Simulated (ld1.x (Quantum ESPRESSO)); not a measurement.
**A TM potential for Ni, from input to tests**

Aim: build the potential from the settings below, then test how well it stands in for the atom: other configurations, scattering, ghost states and the plane-wave cutoff that it needs.

The numbers are computed with ld1.x (Quantum ESPRESSO) 7.5 (PBEsol, scalar-relativistic, spin-unpolarised reference atom).

### 1 The design

Typed settings, in words:

| Property | Result |
| --- | --- |
| element | nickel (Ni, Z = 28) |
| type | norm-conserving Troullier–Martins (Kleinman–Bylander form) |
| frozen core | [Ar] |
| valence charge | 10 |
| reference configuration | 3d8 4s1.75 4p0.25 |
| partial waves | 4p (bound): rc 2.65 bohr; 3d (bound): rc 0.70 bohr; 4s (bound): rc 2.15 bohr |
| local potential | the s channel |
| core correction | not asked for |

The nodes and maxima of the atom's own shells, from an earlier all-electron run, set the scale for the radii.

All-electron outer shells of the reference configuration (PBEsol, scalar-relativistic, ld1.x):

| shell | level (eV) | outermost node (bohr) | outermost maximum (bohr) |
| --- | --- | --- | --- |
| 3s | -111.31 | 0.30 | 0.64 |
| 3p | -71.79 | 0.27 | 0.65 |
| 3d | -9.42 | – | 0.63 |
| 4s | -6.01 | 0.92 | 2.21 |
| 4p | -1.46 | 1.00 | 3.10 |

### 2 Generating the potential

Ni.in

```
 &input
   title='Ni', zed=28., rel=1, dft='PBESOL', iswitch=3,
   config='[Ar] 3d8 4s1.75 4p0.25',
   nld=3, rlderiv=2.90, eminld=-3.0, emaxld=5.0, deld=0.02
 /
 &inputp
   pseudotype=2, tm=.true., lloc=0,
   nlcc=.false.,
   file_pseudopw='Ni.UPF', file_wfcaegen='ae.wfc', file_wfcncgen='nc.wfc', file_beta='beta', file_chi='chi'
 /
3
4P  2  1   0.25   0.00  2.65  2.65  0.0
3D  3  2   8.00   0.00  0.70  0.70  0.0
4S  1  0   1.75   0.00  2.15  2.15  0.0
 &test
   configts(1)='3d8 4s1.75 4p0.25'
 /
```

Command:

```sh
$ ld1.x < Ni.in > Ni.out
```

Output in Ni.out (without the banner and most projector matrices):

```text
     Program LD1 v.7.5
     --------------------------- All-electron run ----------------------------

     Ni
     scalar relativistic calculation

     atomic number is 28.00
     dft =PBESOL   lsd =0 sic =0 latt =0  beta=0.20 tr2=1.0E-14
     Exchange-correlation= PBESOL
                           (   1   4  10   8   0   0   0)
     mesh =1195 r(mesh) =  98.77016 a.u. xmin = -7.00 dx = 0.01250
     1 Ry =  13.60569312 eV, c = 137.03599908

     n l     nl                  e(Ry)          e(Ha)          e(eV)
     1 0     1S 1( 2.00)      -603.0474      -301.5237     -8204.8784
     2 0     2S 1( 2.00)       -72.1292       -36.0646      -981.3674
     2 1     2P 1( 6.00)       -62.0826       -31.0413      -844.6774
     3 0     3S 1( 2.00)        -8.1812        -4.0906      -111.3110
     3 1     3P 1( 6.00)        -5.2765        -2.6382       -71.7899
     3 2     3D 1( 8.00)        -0.6926        -0.3463        -9.4227
     4 0     4S 1( 1.75)        -0.4415        -0.2208        -6.0070
     4 1     4P 1( 0.25)        -0.1070        -0.0535        -1.4556

     final scf error:  3.4E-15 reached in  31 iterations

     Etot =   -3038.390406 Ry,   -1519.195203 Ha,  -41339.407457 eV

     Ekin =    3080.252162 Ry,    1540.126081 Ha,   41908.965662 eV
     Encl =   -7294.454588 Ry,   -3647.227294 Ha,  -99246.110623 eV
     Eh   =    1299.580207 Ry,     649.790104 Ha,   17681.689488 eV
     Exc  =    -123.768188 Ry,     -61.884094 Ha,   -1683.951984 eV

     normalization and overlap integrals

     s(1S/1S) =  1.000000  <r> =   0.0541  <r2> =    0.0039  r(max) =   0.0353
     s(2S/2S) =  1.000000  <r> =   0.2451  <r2> =    0.0709  r(max) =   0.2055
     s(2P/2P) =  1.000000  <r> =   0.2154  <r2> =    0.0570  r(max) =   0.1641
     s(3S/3S) =  1.000000  <r> =   0.7407  <r2> =    0.6340  r(max) =   0.6410
     s(3P/3P) =  1.000000  <r> =   0.7790  <r2> =    0.7171  r(max) =   0.6491
     s(3D/3D) =  1.000000  <r> =   1.0084  <r2> =    1.3780  r(max) =   0.6252
     s(4S/4S) =  1.000000  <r> =   2.7726  <r2> =    8.9840  r(max) =   2.2096
     s(4P/4P) =  1.000000  <r> =   4.2637  <r2> =   22.2581  r(max) =   3.0966

     ------------------------ End of All-electron run ------------------------

     --------------------- Generating NC pseudopotential ---------------------

      Generating local pot.: lloc=0, matching radius rcloc =   2.1500

      Wfc   4P  rcut= 2.632  Using Troullier-Martins method

      Wfc   3D  rcut= 0.700  Using Troullier-Martins method

     ------------------- End of pseudopotential generation -------------------

     [... the all-electron block is printed once more ...]


     Computing logarithmic derivative in   2.89089
     Message from routine run_pseudo:
     Warning: convergence not achieved
     Computing logarithmic derivative in   2.89089
     Computing the partial wave expansion
       no projector for channel:   0
     R is outside the sphere for l=    1 j= 0.00
     R is outside the sphere for l=    2 j= 0.00

     ---------------------- Testing the pseudopotential ----------------------

     Ni
     scalar relativistic calculation

     atomic number is 28.00   valence charge is 10.00
     dft =PBESOL   lsd =0 sic =0 latt =0  beta=0.20 tr2=1.0E-14
     mesh =1195 r(mesh) =  98.77016 xmin = -7.00 dx = 0.01250

     n l     nl             e AE (Ry)        e PS (Ry)    De AE-PS (Ry)
     3 2     3D   1( 8.00)       -0.69256       -0.69238       -0.00018
     1 0     4S   1( 1.75)       -0.44151       -0.44151        0.00000
     2 1     4P   1( 0.25)       -0.10698       -0.10698       -0.00000

     eps = 1.3E-12  iter =201

     Etot =   -3038.390406 Ry,   -1519.195203 Ha,  -41339.407457 eV
     Etotps =   -76.318561 Ry,     -38.159280 Ha,   -1038.366919 eV

     Ekin =     138.868211 Ry,      69.434106 Ha,    1889.398266 eV
     Encl =    -120.332658 Ry,     -60.166329 Ha,   -1637.209221 eV
     Ehrt =      73.789575 Ry,      36.894788 Ha,    1003.958317 eV
     Ecxc =     -12.419945 Ry,      -6.209973 Ha,    -168.981967 eV
     Epseu=    -156.223744 Ry,     -78.111872 Ha,   -2125.532313 eV

     ---------------------- End of pseudopotential test ----------------------
```

Wall time 4.6 s (1 thread of AMD EPYC 9R45, shared host). This counts the later configuration tests of the new file too.

All-electron and pseudo partial waves u(r) = r·R(r), from the program's wave files:

| r (bohr) | 4p AE | 4p PS |
| --- | --- | --- |
| 0.132 | 0.1015 | 0.0021 |
| 0.265 | 0.0003 | 0.0086 |
| 0.398 | -0.1210 | 0.0195 |
| 0.530 | -0.1713 | 0.0345 |
| 0.663 | -0.1583 | 0.0539 |
| 0.795 | -0.1081 | 0.0774 |
| 0.928 | -0.0404 | 0.1051 |
| 1.060 | 0.0314 | 0.1364 |
| 1.193 | 0.1016 | 0.1712 |
| 1.325 | 0.1662 | 0.2082 |
| 1.458 | 0.2246 | 0.2471 |
| 1.590 | 0.2757 | 0.2859 |
| 1.723 | 0.3204 | 0.3239 |
| 1.855 | 0.3586 | 0.3590 |
| 1.988 | 0.3912 | 0.3907 |
| 2.120 | 0.4182 | 0.4179 |
| 2.252 | 0.4406 | 0.4404 |
| 2.385 | 0.4587 | 0.4587 |
| 2.518 | 0.4729 | 0.4729 |
| 2.650 | 0.4834 | 0.4834 |
| 2.782 | 0.4909 | 0.4909 |
| 2.915 | 0.4956 | 0.4956 |
| 3.048 | 0.4978 | 0.4978 |
| 3.180 | 0.4978 | 0.4978 |
| 3.312 | 0.4958 | 0.4958 |
| 3.445 | 0.4922 | 0.4922 |

### 3 Configuration tests

Ni.test.in

```
 &input
   title='Ni', zed=28., rel=1, dft='PBESOL', iswitch=2,
   config='[Ar] 3d8 4s1.75 4p0.25'
 /
 &test
   file_pseudo='Ni.UPF', nconf=8,
   configts(1)='3d8 4s1.75 4p0.25',
   configts(2)='3d8 4s2 4p0',
   configts(3)='3d8 4s1 4p0',
   configts(4)='3d8 4s0 4p0',
   configts(5)='3d7 4s2 4p0',
   configts(6)='3d6 4s0 4p0',
   configts(7)='3d8 4s1.5 4p0',
   configts(8)='3d8 4s1 4p1'
 /
```

Command:

```sh
$ ld1.x < Ni.test.in > Ni.test.out
```

Ni.test.out, the pseudopotential blocks, each with the warnings that came before it:

```text
     Warning: convergence not achieved
     ---------------------- Testing the pseudopotential ----------------------

     Ni
     scalar relativistic calculation

     atomic number is 28.00   valence charge is 10.00
     dft =PBESOL   lsd =0 sic =0 latt =0  beta=0.20 tr2=1.0E-14
     mesh =1195 r(mesh) =  98.77016 xmin = -7.00 dx = 0.01250

     n l     nl             e AE (Ry)        e PS (Ry)    De AE-PS (Ry)
     3 2     3D   1( 8.00)       -0.69256       -0.69238       -0.00018
     1 0     4S   1( 1.75)       -0.44151       -0.44151        0.00000
     2 1     4P   1( 0.25)       -0.10698       -0.10698       -0.00000

     eps = 8.8E-12  iter =201

     Etot =   -3038.390406 Ry,   -1519.195203 Ha,  -41339.407458 eV
     Etotps =   -76.318561 Ry,     -38.159280 Ha,   -1038.366919 eV

     Ekin =     138.868211 Ry,      69.434106 Ha,    1889.398266 eV
     Encl =    -120.332658 Ry,     -60.166329 Ha,   -1637.209221 eV
     Ehrt =      73.789575 Ry,      36.894788 Ha,    1003.958317 eV
     Ecxc =     -12.419946 Ry,      -6.209973 Ha,    -168.981967 eV
     Epseu=    -156.223744 Ry,     -78.111872 Ha,   -2125.532314 eV

     ---------------------- End of pseudopotential test ----------------------

     Warning: convergence not achieved
     ---------------------- Testing the pseudopotential ----------------------

     Ni
     scalar relativistic calculation

     atomic number is 28.00   valence charge is 10.00
     dft =PBESOL   lsd =0 sic =0 latt =0  beta=0.20 tr2=1.0E-14
     mesh =1195 r(mesh) =  98.77016 xmin = -7.00 dx = 0.01250

     n l     nl             e AE (Ry)        e PS (Ry)    De AE-PS (Ry)
     3 2     3D   1( 8.00)       -0.65417       -0.65455        0.00038
     1 0     4S   1( 2.00)       -0.41616       -0.41609       -0.00007
     2 1     4P   1( 0.00)       -0.08762       -0.08759       -0.00003

     eps = 4.7E-11  iter =201

     Etot =   -3038.473244 Ry,   -1519.236622 Ha,  -41340.534517 eV
     Etotps =   -76.401400 Ry,     -38.200700 Ha,   -1039.494007 eV
     dEtot_ae =      -0.082837 Ry
     dEtot_ps =      -0.082839 Ry,   Delta E=       0.000002 Ry

     Ekin =     138.650540 Ry,      69.325270 Ha,    1886.436695 eV
     Encl =    -120.758399 Ry,     -60.379199 Ha,   -1643.001716 eV
     Ehrt =      74.153267 Ry,      37.076634 Ha,    1008.906599 eV
     Ecxc =     -12.453379 Ry,      -6.226690 Ha,    -169.436853 eV
     Epseu=    -155.993429 Ry,     -77.996715 Ha,   -2122.398731 eV

     ---------------------- End of pseudopotential test ----------------------

     Warning: convergence not achieved
     ---------------------- Testing the pseudopotential ----------------------

     Ni
     scalar relativistic calculation

     atomic number is 28.00   valence charge is 10.00
     dft =PBESOL   lsd =0 sic =0 latt =0  beta=0.20 tr2=1.0E-14
     mesh =1195 r(mesh) =  98.77016 xmin = -7.00 dx = 0.01250

     n l     nl             e AE (Ry)        e PS (Ry)    De AE-PS (Ry)
     3 2     3D   1( 8.00)       -1.31961       -1.31391       -0.00570  !
     1 0     4S   1( 1.00)       -0.96845       -0.96910        0.00066
     2 1     4P   1( 0.00)       -0.55314       -0.55374        0.00060

     eps = 1.5E-12  iter =201

     Etot =   -3037.787020 Ry,   -1518.893510 Ha,  -41331.197968 eV
     Etotps =   -75.714816 Ry,     -37.857408 Ha,   -1030.152552 eV
     dEtot_ae =       0.603386 Ry
     dEtot_ps =       0.603745 Ry,   Delta E=      -0.000358 Ry

     Ekin =     139.699553 Ry,      69.849777 Ha,    1900.709253 eV
     Encl =    -113.807335 Ry,     -56.903667 Ha,   -1548.427672 eV
     Ehrt =      67.929833 Ry,      33.964917 Ha,     924.232468 eV
     Ecxc =     -12.066459 Ry,      -6.033229 Ha,    -164.172537 eV
     Epseu=    -157.470409 Ry,     -78.735205 Ha,   -2142.494064 eV

     ---------------------- End of pseudopotential test ----------------------

     ---------------------- Testing the pseudopotential ----------------------

     Ni
     scalar relativistic calculation

     atomic number is 28.00   valence charge is 10.00
     dft =PBESOL   lsd =0 sic =0 latt =0  beta=0.20 tr2=1.0E-14
     mesh =1195 r(mesh) =  98.77016 xmin = -7.00 dx = 0.01250

     n l     nl             e AE (Ry)        e PS (Ry)    De AE-PS (Ry)
     3 2     3D   1( 8.00)       -2.08291       -2.06792       -0.01499  !
     1 0     4S   1( 0.00)       -1.57641       -1.57461       -0.00180
     2 1     4P   1( 0.00)       -1.08772       -1.08671       -0.00101

     eps = 6.6E-15  iter =  7

     Etot =   -3036.518386 Ry,   -1518.259193 Ha,  -41313.937317 eV
     Etotps =   -74.445976 Ry,     -37.222988 Ha,   -1012.889099 eV
     dEtot_ae =       1.872021 Ry
     dEtot_ps =       1.872585 Ry,   Delta E=      -0.000564 Ry

     Ekin =     141.196887 Ry,      70.598443 Ha,    1921.081514 eV
     Encl =    -105.787686 Ry,     -52.893843 Ha,   -1439.314789 eV
     Ehrt =      61.473209 Ry,      30.736605 Ha,     836.385622 eV
     Ecxc =     -11.679988 Ry,      -5.839994 Ha,    -158.914338 eV
     Epseu=    -159.648398 Ry,     -79.824199 Ha,   -2172.127107 eV

     ---------------------- End of pseudopotential test ----------------------

     Warning: convergence not achieved
     ---------------------- Testing the pseudopotential ----------------------

     Ni
     scalar relativistic calculation

     atomic number is 28.00   valence charge is 10.00
     dft =PBESOL   lsd =0 sic =0 latt =0  beta=0.20 tr2=1.0E-14
     mesh =1195 r(mesh) =  98.77016 xmin = -7.00 dx = 0.01250

     n l     nl             e AE (Ry)        e PS (Ry)    De AE-PS (Ry)
     3 2     3D   1( 7.00)       -1.76634       -1.83284        0.06650  !
     1 0     4S   1( 2.00)       -1.10409       -1.09976       -0.00433
     2 1     4P   1( 0.00)       -0.64347       -0.63761       -0.00585  !

     eps = 3.0E-11  iter =201

     Etot =   -3037.286252 Ry,   -1518.643126 Ha,  -41324.384668 eV
     Etotps =   -75.184407 Ry,     -37.592203 Ha,   -1022.935966 eV
     dEtot_ae =       1.104155 Ry
     dEtot_ps =       1.134154 Ry,   Delta E=      -0.029999 Ry

     Ekin =     130.991416 Ry,      65.495708 Ha,    1782.229003 eV
     Encl =    -111.283149 Ry,     -55.641575 Ha,   -1514.084378 eV
     Ehrt =      63.644645 Ry,      31.822323 Ha,     865.929513 eV
     Ecxc =     -11.399239 Ry,      -5.699619 Ha,    -155.094544 eV
     Epseu=    -147.138080 Ry,     -73.569040 Ha,   -2001.915560 eV

     ---------------------- End of pseudopotential test ----------------------

     Warning: n=3, l=2 expected 0 nodes, found 1
     ---------------------- Testing the pseudopotential ----------------------

     Ni
     scalar relativistic calculation

     atomic number is 28.00   valence charge is 10.00
     dft =PBESOL   lsd =0 sic =0 latt =0  beta=0.20 tr2=1.0E-14
     mesh =1195 r(mesh) =  98.77016 xmin = -7.00 dx = 0.01250

     n l     nl             e AE (Ry)        e PS (Ry)    De AE-PS (Ry)
     3 2     3D   1( 6.00)       -5.02992       -5.20775        0.17783  !
     1 0     4S   1( 0.00)       -3.40905       -3.40999        0.00094
     2 1     4P   1( 0.00)       -2.72761       -2.69821       -0.02940  !

     eps = 5.0E-15  iter =  7

     Etot =   -3029.539189 Ry,   -1514.769595 Ha,  -41218.980514 eV
     Etotps =   -67.327179 Ry,     -33.663590 Ha,    -916.032937 eV
     dEtot_ae =       8.851217 Ry
     dEtot_ps =       8.991382 Ry,   Delta E=      -0.140165 Ry

     Ekin =     121.164964 Ry,      60.582482 Ha,    1648.533322 eV
     Encl =     -81.520818 Ry,     -40.760409 Ha,   -1109.147229 eV
     Ehrt =      38.801095 Ry,      19.400548 Ha,     527.915797 eV
     Ecxc =      -8.962152 Ry,      -4.481076 Ha,    -121.936284 eV
     Epseu=    -136.810269 Ry,     -68.405135 Ha,   -1861.398542 eV

     ---------------------- End of pseudopotential test ----------------------

     Warning: convergence not achieved
     ---------------------- Testing the pseudopotential ----------------------

     Ni
     scalar relativistic calculation

     atomic number is 28.00   valence charge is 10.00
     dft =PBESOL   lsd =0 sic =0 latt =0  beta=0.20 tr2=1.0E-14
     mesh =1195 r(mesh) =  98.77016 xmin = -7.00 dx = 0.01250

     n l     nl             e AE (Ry)        e PS (Ry)    De AE-PS (Ry)
     3 2     3D   1( 8.00)       -0.97270       -0.97032       -0.00238
     1 0     4S   1( 1.50)       -0.68330       -0.68358        0.00028
     2 1     4P   1( 0.00)       -0.30815       -0.30835        0.00021

     eps = 4.7E-12  iter =201

     Etot =   -3038.199279 Ry,   -1519.099639 Ha,  -41336.807037 eV
     Etotps =   -76.127359 Ry,     -38.063679 Ha,   -1035.765479 eV
     dEtot_ae =       0.191127 Ry
     dEtot_ps =       0.191202 Ry,   Delta E=      -0.000075 Ry

     Ekin =     139.121603 Ry,      69.560801 Ha,    1892.845837 eV
     Encl =    -117.437991 Ry,     -58.718996 Ha,   -1597.825268 eV
     Ehrt =      71.098998 Ry,      35.549499 Ha,     967.351152 eV
     Ecxc =     -12.263945 Ry,      -6.131972 Ha,    -166.859472 eV
     Epseu=    -156.646024 Ry,     -78.323012 Ha,   -2131.277729 eV

     ---------------------- End of pseudopotential test ----------------------

     Warning: convergence not achieved
     ---------------------- Testing the pseudopotential ----------------------

     Ni
     scalar relativistic calculation

     atomic number is 28.00   valence charge is 10.00
     dft =PBESOL   lsd =0 sic =0 latt =0  beta=0.20 tr2=1.0E-14
     mesh =1195 r(mesh) =  98.77016 xmin = -7.00 dx = 0.01250

     n l     nl             e AE (Ry)        e PS (Ry)    De AE-PS (Ry)
     3 2     3D   1( 8.00)       -0.79571       -0.79403       -0.00167
     1 0     4S   1( 1.00)       -0.50666       -0.50675        0.00009
     2 1     4P   1( 1.00)       -0.15516       -0.15522        0.00005

     eps = 3.8E-11  iter =201

     Etot =   -3038.132919 Ry,   -1519.066460 Ha,  -41335.904168 eV
     Etotps =   -76.061026 Ry,     -38.030513 Ha,   -1034.862978 eV
     dEtot_ae =       0.257487 Ry
     dEtot_ps =       0.257535 Ry,   Delta E=      -0.000048 Ry

     Ekin =     139.543468 Ry,      69.771734 Ha,    1898.585601 eV
     Encl =    -119.181660 Ry,     -59.590830 Ha,   -1621.549090 eV
     Ehrt =      72.829010 Ry,      36.414505 Ha,     990.889156 eV
     Ecxc =     -12.336488 Ry,      -6.168244 Ha,    -167.846471 eV
     Epseu=    -156.915356 Ry,     -78.457678 Ha,   -2134.942174 eV

     ---------------------- End of pseudopotential test ----------------------
```

Excitation and ionisation energies from 3d8 4s1.75 4p0.25, with the error of the potential. A star marks tests that logged a warning.

```tsv
valence configuration	charge	ΔE all-electron (eV)	error AE − PS (meV)
3d8 4s2 4p0 *	0	-1.127	0.0
3d8 4s1 4p0 *	+1	8.209	-4.9
3d8 4s0 4p0	+2	25.470	-7.7
3d7 4s2 4p0 *	+1	15.023	-408
3d6 4s0 4p0 *	+4	120.427	-1907
3d8 4s1.5 4p0 *	+0.5	2.600	-1.0
3d8 4s1 4p1 *	0	3.503	-0.7
```

### 4 Logarithmic derivatives

Taken from the files of the generation run. The phase is arctan(r·u′/u) with u = r·R, unwrapped, with energies in Ry. A pole is an energy at which the radial function vanishes at the test radius. The pseudo phase is shifted by a multiple of π to meet the all-electron one at the reference energy. Levels narrower than the energy grid can be missing from the poles. The last column is the largest difference on the grid between −1 and +1 Ry.

| channel | radius (bohr) | reference (Ry) | poles AE | poles PS | window around the reference with phases within 0.05 rad (Ry) | largest difference near zero (rad) |
| --- | --- | --- | --- | --- | --- | --- |
| s | 2.89 | -0.44 | 0.59 | 0.57 | below 2.1 | 0.005 |
| p | 2.89 | -0.11 | 1.48 | 1.47 | the whole range | 0.002 |
| d | 2.89 | -0.69 | -0.64, 3.12 | -0.64, 3.80 | below 0.5 | 0.152 |

Phases (rad) along the scan:

| E (Ry) | d AE | d PS | s AE | s PS |
| --- | --- | --- | --- | --- |
| -3.00 | 1.376 | 1.377 | 1.339 | 1.339 |
| -2.52 | 1.359 | 1.360 | 1.308 | 1.308 |
| -2.04 | 1.337 | 1.337 | 1.260 | 1.259 |
| -1.56 | 1.302 | 1.304 | 1.171 | 1.170 |
| -1.08 | 1.228 | 1.231 | 0.946 | 0.944 |
| -0.60 | -1.677 | -1.674 | -0.096 | -0.096 |
| -0.12 | -1.919 | -1.908 | -1.254 | -1.255 |
| 0.36 | -2.094 | -2.060 | -1.511 | -1.513 |
| 0.84 | -2.543 | -2.391 | -1.622 | -1.627 |
| 1.32 | -3.722 | -3.327 | -1.702 | -1.712 |
| 1.80 | -4.351 | -4.169 | -1.786 | -1.811 |
| 2.28 | -4.558 | -4.456 | -1.913 | -1.984 |
| 2.76 | -4.660 | -4.582 | -2.194 | -2.523 |
| 3.24 | -4.728 | -4.655 | -3.115 | -3.899 |
| 3.72 | -4.786 | -4.705 | -4.110 | -4.391 |
| 4.20 | -4.848 | -4.746 | -4.411 | -4.548 |
| 4.68 | -4.936 | -4.784 | -4.533 | -4.627 |

### 5 Plane-wave convergence, by spherical Bessel functions

A separate test, outside the generator: the pseudo-atom's Hamiltonian at the reference potential is diagonalised in spherical Bessel functions j_l(qr) that vanish at 20 bohr, with q² up to the cutoff.

All-electron valence levels (Ry): 4p -0.1070, 3d -0.6926, 4s -0.4415. The lowest levels of each channel (Ry) by cutoff; the last column sums, over occupied levels, occupation times the distance from the level at 400 Ry. A positive value at high cutoff is not a bound level.

| cutoff (Ry) | p #1 | d #1 | s #1 | f #1 | Σ f·Δε (mRy) |
| --- | --- | --- | --- | --- | --- |
| 8 | -0.1061 | 0.0489 | -0.4360 | 0.0997 | 5939.2 |
| 25 | -0.1070 | 0.0489 | -0.4411 | 0.0997 | 5930.0 |
| 50 | -0.1070 | 0.0488 | -0.4415 | 0.0997 | 5928.3 |
| 100 | -0.1070 | 0.0478 | -0.4415 | 0.0997 | 5920.2 |
| 180 | -0.1070 | -0.4370 | -0.4415 | 0.0997 | 2042.2 |
| 400 | -0.1070 | -0.6923 | -0.4415 | 0.0997 | 0.0 |

The sum stays within 10 mRy only somewhere over 300 Ry and within 1 mRy only somewhere over 300 Ry. The sum leaves out empty levels, which can need more. Ghost test: no level below the all-electron spectrum of its channel (p, d, s, f tested).

### 6 What came out

| quantity | value |
| --- | --- |
| cutoffs for 10 and 1 mRy, occupied levels | over 300 Ry and over 300 Ry |
| bound ghosts | none found |
| largest test error (AE − PS) | -1907 meV, for 3d6 4s0 4p0 (one of 7 tests with a warning) |
| largest phase difference near zero energy, channels read | 0.152 rad |

What this shows: By total energies transferability is poor: the largest error is 1907 meV on 120.4 eV, for 3d6 4s0 4p0. That test lies far up in energy; among those under 40 eV, nearer to bonding, the largest error is 408 meV. The potential is very hard: the looser tolerance needs over 300 Ry. The slowest occupied level is 3d: taken alone it needs over 300 Ry to come within 1 mRy, against 21 Ry for 4s. The Bessel-basis test finds no level below the valence levels. Of the channels read, d scatters worst near zero energy, by up to 0.15 rad. These are tests on the free atom; a crystal test is still owed.
